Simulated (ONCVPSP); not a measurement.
# Germanium: generating and testing an ONCV potential

Task: generate the file, and judge it by its errors in other configurations, its logarithmic derivatives, its ghosts and its cutoff.

Program: ONCVPSP 4.0.1.1 (patched build). Reference atom: PBE, scalar-relativistic, spherical and spin-unpolarised. All values are calculated.

## (1) Settings

Typed settings, in words:

| Property | Result |
| --- | --- |
| element | germanium (Ge, Z = 32) |
| type | optimised norm-conserving Vanderbilt (ONCV) |
| frozen core | [Ar] 3d10 |
| valence charge | 4 |
| reference configuration | 4s1.75 4p2.25 |
| partial waves | 4s: rc 1.45 bohr, ncon 4, nbas 7, qcut 5.4 1/bohr, 2 projectors, debl 1.7 Ha; 4p: rc 1.50 bohr, ncon 4, nbas 8, qcut 4.6 1/bohr, 2 projectors, debl 3.9 Ha |
| local potential | polynomial inside 1.05 bohr (lpopt 5, dvloc0 0 Ha) |
| core correction | polynomial model core, fcfact 0.35 |

## (2) The generation run

File Ge.dat:

```
# ATOM AND REFERENCE CONFIGURATION
# atsym  z   nc   nv     iexc    psfile
  Ge 32.00    6    2        4      upf
#
#   n    l    f
    1    0    2.00
    2    0    2.00
    2    1    6.00
    3    0    2.00
    3    1    6.00
    3    2   10.00
    4    0    1.75
    4    1    2.25
#
# PSEUDOPOTENTIAL AND OPTIMIZATION
# lmax
    1
#
#   l,   rc,      ep,       ncon, nbas, qcut
    0    1.45    0.00    4    7    5.40
    1    1.50    0.00    4    8    4.60
#
# LOCAL POTENTIAL
# lloc, lpopt,  rc(5),   dvloc0
    4    5    1.05    0.00
#
# VANDERBILT-KLEINMAN-BYLANDER PROJECTORs
# l, nproj, debl
    0    2    1.70
    1    2    3.90
#
# MODEL CORE CHARGE
# icmod, fcfact, rcfact
    1    0.35    0.00
#
# LOG DERIVATIVE ANALYSIS
# epsh1, epsh2, depsh
   -2.00    5.00    0.02
#
# OUTPUT GRID
# rlmax, drl
    6.00    0.01
#
# TEST CONFIGURATIONS
# ncnf
    4
# nvcnf
#   n    l    f
    2
    4    0    2.00
    4    1    2.00
#
    2
    4    0    2.00
    4    1    1.00
#
    2
    4    0    2.00
    4    1    0.00
#
    2
    4    0    0.00
    4    1    4.00
#
```

Command:

```sh
$ oncvpsp.x < Ge.dat > Ge.out
```

What the program wrote to Ge.out (without the consistency checks and plot data):

```text
ONCVPSP  (Optimized Norm-Conservinng Vanderbilt PSeudopotential)
scalar-relativistic version 4.0.1.1, modified

#   n    l    f        energy (Ha)
    1    0    2.00    -4.0283287E+02
    2    0    2.00    -5.0428961E+01
    2    1    6.00    -4.4068291E+01
    3    0    2.00    -6.2088912E+00
    3    1    6.00    -4.2658939E+00
    3    2   10.00    -1.0936218E+00
    4    0    1.75    -4.4030782E-01
    4    1    2.25    -1.4974021E-01

Reference configufation results
  iterations    27
  all-electron total energy (Ha)   -2.09876084D+03

Begin loop to  construct optimized pseudo wave functions
and semi-local pseudopoentials for all angular momenta

   Wellstate for l =  0  n =  5
     eigenvalue =   1.2597
     asymptotic potential =   1.7597
     half-point radius =  2.8787

Calculating optimized projector #   1

 for l=   0

    Fraction of norm inside rc  0.200609
    Optimizing pswf for qcut=   5.40 a_B^-1,  ecut=  14.59 Ha
    Residual kinetic energy error=  4.62D-04 Ha

    Energy error per electron        Cutoff
         Ha          eV             Ha
         0.01000     0.27211        5.78
         0.00100     0.02721        8.98
         0.00010     0.00272       50.37
         0.00001     0.00027       63.82

Calculating optimized projector #   2

 for l=   0

    Fraction of norm inside rc  0.152494
    Optimizing pswf for qcut=   5.40 a_B^-1,  ecut=  14.59 Ha
    Residual kinetic energy error=  5.12D-04 Ha

    Energy error per electron        Cutoff
         Ha          eV             Ha
         0.01000     0.27211        9.18
         0.00100     0.02721       13.17
         0.00010     0.00272       39.32
         0.00001     0.00027       81.70

   Wellstate for l =  1  n =  6
     eigenvalue =   3.7503
     asymptotic potential =   4.2503
     half-point radius =  3.0414

Calculating optimized projector #   1

 for l=   1

    Fraction of norm inside rc  0.091231
    Optimizing pswf for qcut=   4.60 a_B^-1,  ecut=  10.58 Ha
    Residual kinetic energy error=  7.42D-04 Ha

    Energy error per electron        Cutoff
         Ha          eV             Ha
         0.01000     0.27211        1.88
         0.00100     0.02721        7.38
         0.00010     0.00272       81.31
         0.00001     0.00027       97.15

Calculating optimized projector #   2

 for l=   1

    Fraction of norm inside rc  0.108696
    Optimizing pswf for qcut=   4.60 a_B^-1,  ecut=  10.58 Ha
    Residual kinetic energy error=  6.73D-02 Ha

    Energy error per electron        Cutoff
         Ha          eV             Ha
         0.01000     0.27211       75.13
         0.00100     0.02721      119.08
         0.00010     0.00272      150.64
         0.00001     0.00027      208.70

Construct Vanderbilt / Kleinmman-Bylander projectors

B matrix Hermiticity error, ll=   0
   1   2    1.1451E-04

  Orthonormal projector coefficients  5.8186E+01  4.8005E+00

B matrix Hermiticity error, ll=   1
   1   2   -1.7818E-04

  Orthonormal projector coefficients  2.3640E+01  3.2034E+00

Model core correction analysis
  based on d2Exc/dn_idn_j

d2excae - all-electron derivatives

   -1.299402D-02   -5.406989D-03
   -6.502769D-03   -2.793808D-03

d2excps - pseudofunction derivatives with no core correction

   -2.426318D-02   -9.987568D-03
   -1.120445D-02   -4.660978D-03

rms 2nd derivative error    6.587256E-03

Polynomial model core charge

d2excps - pseudofunction derivatives with core correction

   -1.374225D-02   -5.731816D-03
   -6.828466D-03   -2.929950D-03

rms 2nd derivative error    4.444034E-04

Pseudoatom total energy   -3.771491

Diagnostic tests using Vanderbilt-Kleinman-Bylander pseudopotentials
  1 or more projectors used as specified by nproj input data

   l    rcore       rmatch      e in        delta e   norm test  slope test

   0   1.4579987   1.5022667  -0.4403078   0.0000005   1.0000242   1.0000069
run_diag: lschvkbbe ERROR   2   1   0  60  1.25969219E+00  1.08372297E+00
   0   1.4579987   1.5022667   1.2596922  -0.1759692   0.0973882   0.1185685

   1   1.5022667   1.5478788  -0.1497402   0.0000038   1.0000288   1.0000222
   1   1.5022667   1.5478788   3.7502598   0.0000115   1.0004278   1.0004278

 Testing for bound ghosts
   n   l    E NL Schr. Eq   E Basis Diag.   E Cutoff

       0                       -2.105055     87.36  WARNING - GHOST(-)
   1   0       -0.440307       -0.418387     87.36

   2   1       -0.149736       -0.084620    132.69

 Testing for highly-localized positive-energy ghosts
       l    <radius>/rc     E Basis Diag.   E Cutoff

       0        0.703228       33.188277     87.36  WARNING - GHOST(+)

       0        0.559180       84.214856     87.36  WARNING - GHOST(+)

       1        0.703985        5.832277    132.69  WARNING - GHOST(+)

Test configuration 0

   n   l     f        eae           eps        diff
   1   0  2.0000 -402.83286882
   2   0  2.0000  -50.42896074
   2   1  6.0000  -44.06829062
   3   0  2.0000   -6.20889122
   3   1  6.0000   -4.26589390
   3   2 10.0000   -1.09362178
   4   0  1.7500   -0.44030782   -0.44030731    5.12D-07
   4   1  2.2500   -0.14974021   -0.14973641    3.80D-06

    Total energies and differences
      AE_ref= -2.09876084D+03  AE_tst= -2.09876084D+03  dif=  0.00D+00
      PS_ref= -3.77149133D+00  PS_tst= -3.77149133D+00  dif=  3.55D-15
      PSP excitation error= -3.55D-15

Test configuration 1

   n   l     f        eae           eps        diff
   1   0  2.0000 -402.81570560
   2   0  2.0000  -50.41248757
   2   1  6.0000  -44.05181077
   3   0  2.0000   -6.19192659
   3   1  6.0000   -4.24897334
   3   2 10.0000   -1.07715362
   4   0  2.0000   -0.43112376   -0.43089471    2.29D-04
   4   1  2.0000   -0.14315416   -0.14309938    5.48D-05

    Total energies and differences
      AE_ref= -2.09876084D+03  AE_tst= -2.09883316D+03  dif= -7.23D-02
      PS_ref= -3.77149133D+00  PS_tst= -3.84378938D+00  dif= -7.23D-02
      PSP excitation error= -1.48D-05

Test configuration 2

   n   l     f        eae           eps        diff
   1   0  2.0000 -403.15060002
   2   0  2.0000  -50.74465659
   2   1  6.0000  -44.38432619
   3   0  2.0000   -6.52362329
   3   1  6.0000   -4.58069972
   3   2 10.0000   -1.40818962
   4   0  2.0000   -0.72980429   -0.73040803   -6.04D-04
   4   1  1.0000   -0.41315242   -0.41351815   -3.66D-04

    Total energies and differences
      AE_ref= -2.09876084D+03  AE_tst= -2.09855959D+03  dif=  2.01D-01
      PS_ref= -3.77149133D+00  PS_tst= -3.57011205D+00  dif=  2.01D-01
      PSP excitation error= -1.22D-04

Test configuration 3

   n   l     f        eae           eps        diff
   1   0  2.0000 -403.55957955
   2   0  2.0000  -51.14734444
   2   1  6.0000  -44.78776752
   3   0  2.0000   -6.92516083
   3   1  6.0000   -4.98220147
   3   2 10.0000   -1.80786425
   4   0  2.0000   -1.07491036   -1.07835378   -3.44D-03

    Total energies and differences
      AE_ref= -2.09876084D+03  AE_tst= -2.09799220D+03  dif=  7.69D-01
      PS_ref= -3.77149133D+00  PS_tst= -3.00145070D+00  dif=  7.70D-01
      PSP excitation error= -1.40D-03

Test configuration 4

   n   l     f        eae           eps        diff
   1   0  2.0000 -402.94436209
   2   0  2.0000  -50.53585228
   2   1  6.0000  -44.17516320
   3   0  2.0000   -6.31937555
   3   1  6.0000   -4.37602391
   3   2 10.0000   -1.20052774
   4   1  4.0000   -0.19132028   -0.19169372   -3.73D-04

    Total energies and differences
      AE_ref= -2.09876084D+03  AE_tst= -2.09823798D+03  dif=  5.23D-01
      PS_ref= -3.77149133D+00  PS_tst= -3.24758933D+00  dif=  5.24D-01
      PSP excitation error= -1.04D-03
```

It took 2.7 s on 1 thread of Neoverse-V2, shared host.

Partial waves on a coarse radial grid (AE all-electron, PS pseudo):

```csv
r (bohr),4s AE,4s PS
0.075,0.0656,0.0071
0.150,0.2113,0.0151
0.225,0.0692,0.0253
0.300,-0.1391,0.0392
0.375,-0.2882,0.0584
0.450,-0.3474,0.0843
0.525,-0.3280,0.1173
0.600,-0.2544,0.1572
0.675,-0.1488,0.2027
0.750,-0.0289,0.2522
0.825,0.0935,0.3042
0.900,0.2108,0.3579
0.975,0.3183,0.4125
1.050,0.4138,0.4678
1.125,0.4963,0.5228
1.200,0.5658,0.5762
1.275,0.6228,0.6257
1.350,0.6683,0.6687
1.425,0.7034,0.7034
1.500,0.7290,0.7290
1.575,0.7463,0.7463
1.650,0.7564,0.7564
1.725,0.7602,0.7602
1.800,0.7586,0.7586
1.875,0.7523,0.7523
1.950,0.7420,0.7420
```

Densities times 4π (e/bohr³); a dash where the program caps the true core:

```csv
r (bohr),pseudo valence,true core,model core
0.075,0.0162,–,5.822
0.225,0.0301,–,5.799
0.375,0.0697,–,5.677
0.525,0.1396,–,5.372
0.675,0.2386,–,4.846
0.825,0.3572,–,4.116
0.975,0.4708,–,3.258
1.125,0.563,4.752,2.376
1.275,0.6337,2.211,1.58
1.425,0.6671,1.066,0.9512
1.575,0.646,0.5329,0.5234
1.725,0.5879,0.2744,0.2743
1.875,0.5136,0.1451,0.1451
```

## (3) The configuration tests of the same run

The tests as a table, with energies relative to 4s1.75 4p2.25.

| valence configuration | charge | ΔE all-electron (eV) | error AE − PS (meV) |
| --- | --- | --- | --- |
| 4s2 4p2 | 0 | -1.968 | -0.4 |
| 4s2 4p1 | +1 | 5.476 | -3.3 |
| 4s2 4p0 | +2 | 20.916 | -38 |
| 4s0 4p4 | 0 | 14.228 | -28 |

## (4) Scattering by logarithmic derivatives

Taken from the files of the generation run. The phase is arctan(r·R′/R) of the radial function R, unwrapped, with energies in Ha. A pole is an energy at which the radial function vanishes at the test radius. The pseudo phase is shifted by a multiple of π to meet the all-electron one at the reference energy. Levels narrower than the energy grid can be missing from the poles. The last column is the largest difference on the grid between −0.5 and +0.5 Ha.

| channel | radius (bohr) | reference (Ha) | poles AE | poles PS | window around the reference with phases within 0.05 rad (Ha) | largest difference near zero (rad) |
| --- | --- | --- | --- | --- | --- | --- |
| s | 1.48 | -0.44 | 4.36 | 4.48 | above -1.8 | 0.000 |
| p | 1.52 | -0.15 | 4.83 | 4.70 | the whole range | 0.004 |

Phases (rad) along the scan:

```csv
E (Ha),p AE,p PS,s AE,s PS
-1.98,1.100,1.079,0.870,0.994
-1.62,1.024,1.009,0.716,0.740
-1.26,0.921,0.910,0.490,0.498
-0.90,0.772,0.766,0.169,0.170
-0.54,0.549,0.547,-0.223,-0.223
-0.18,0.220,0.220,-0.587,-0.587
0.18,-0.196,-0.198,-0.857,-0.857
0.54,-0.587,-0.593,-1.042,-1.042
0.90,-0.871,-0.879,-1.169,-1.169
1.26,-1.060,-1.068,-1.260,-1.260
1.62,-1.188,-1.194,-1.328,-1.328
1.98,-1.278,-1.283,-1.381,-1.380
2.34,-1.344,-1.348,-1.423,-1.422
2.70,-1.396,-1.398,-1.458,-1.457
3.06,-1.437,-1.438,-1.488,-1.486
3.42,-1.472,-1.472,-1.514,-1.511
3.78,-1.501,-1.501,-1.537,-1.533
4.14,-1.527,-1.528,-1.558,-1.553
4.50,-1.551,-1.555,-1.579,-1.572
4.86,-1.573,-1.586,-1.598,-1.589
```

## (5) Plane-wave cutoff and ghosts

Read off the output, the cutoffs (Ha) at which the residual kinetic energy of the hardest occupied pseudo-wave falls to 1 and 0.1 mHa per electron: 9.0 Ha and 81 Ha.

The program's own ghost test: GHOST(-) flagged for s at -57.3 eV; GHOST(+) flagged for s at 903.1 eV, s at 2291.6 eV, p at 158.7 eV.

Cutoff (Ha) at which the first wave of each channel reaches a given error (Ha per electron):

```csv
error,s,p
1.0e-02,5.8,1.9
3.2e-03,7.1,2.9
1.0e-03,9.0,7.4
3.2e-04,25.7,48.4
1.0e-04,50.4,81.3
3.2e-05,57.2,89.9
1.0e-05,63.8,97.2
```

## (6) Results

| quantity | value |
| --- | --- |
| cutoffs for 1 and 0.1 mHa per electron, occupied waves | 9.0 Ha and 81 Ha |
| bound ghosts | s at -57.28 eV |
| GHOST(+) flags | s at 903 eV, p at 159 eV (1 near or above the test basis's cutoff) |
| largest test error (AE − PS) | -38 meV, for 4s2 4p0 |
| largest phase difference near zero energy, channels read | 0.004 rad |
| rms error of d²Exc/dn², without and with the model core | 6.59 and 0.44 mHa |

In words: A bound ghost (s) makes it unfit for use: electrons can fall into a state that the atom doesn't have. By total energies transferability is fair: the largest error is 38 meV on 20.9 eV, for 4s2 4p0. By its cutoff, 9.0 Ha for the looser tolerance, it is soft on the atom. The tighter tolerance needs 81 Ha, and converged work needs a cutoff nearer that. At the looser tolerance the 4s wave is the slowest; 4p needs 7 Ha. Near zero energy the phases of the channels with partial waves agree within 0.004 rad. The program also flags highly localised states, GHOST(+) (s, p). All of this concerns the isolated atom, not yet a solid.
